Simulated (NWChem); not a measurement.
# trans-1,3,3,3-tetrafluoropropene (C3H2F4); SMILES F/C=C/C(F)(F)F

```xyz
9

F     -0.1400    -2.8637     0.0008
C      0.2974    -1.6047    -0.0031
C     -0.5385    -0.5569     0.0068
C     -0.0367     0.8507     0.0008
F     -0.4777     1.5250    -1.0898
F     -0.4766     1.5329     1.0868
F      1.3181     0.9156    -0.0005
H      1.3969    -1.5232    -0.0147
H     -1.6294    -0.6948     0.0186
```
Atoms are numbered in this order, from 1.

Results from NWChem. Pople sets run with spherical d functions. Coordinates come from a PBE-D3(BJ)/def2-SVP optimisation. Atomic charges in e: unrestrained fits to the electrostatic potential beside Mulliken populations; buried atoms are poorly determined by the fit.

For level B3LYP/def2-SVP:

```
Item         Result
-----------  ------
Mulliken F1   -0.18
Mulliken C2    0.22
Mulliken C3   -0.14
Mulliken C4    0.54
Mulliken F5   -0.18
```

Task: What are these values for level Hartree-Fock/6-31G*?

Result: The Mulliken F1 comes out as -0.40. The Mulliken C2 is 0.33 and the Mulliken C3 is -0.46. The Mulliken C4 comes out as 1.31 and the Mulliken F5 is -0.42.
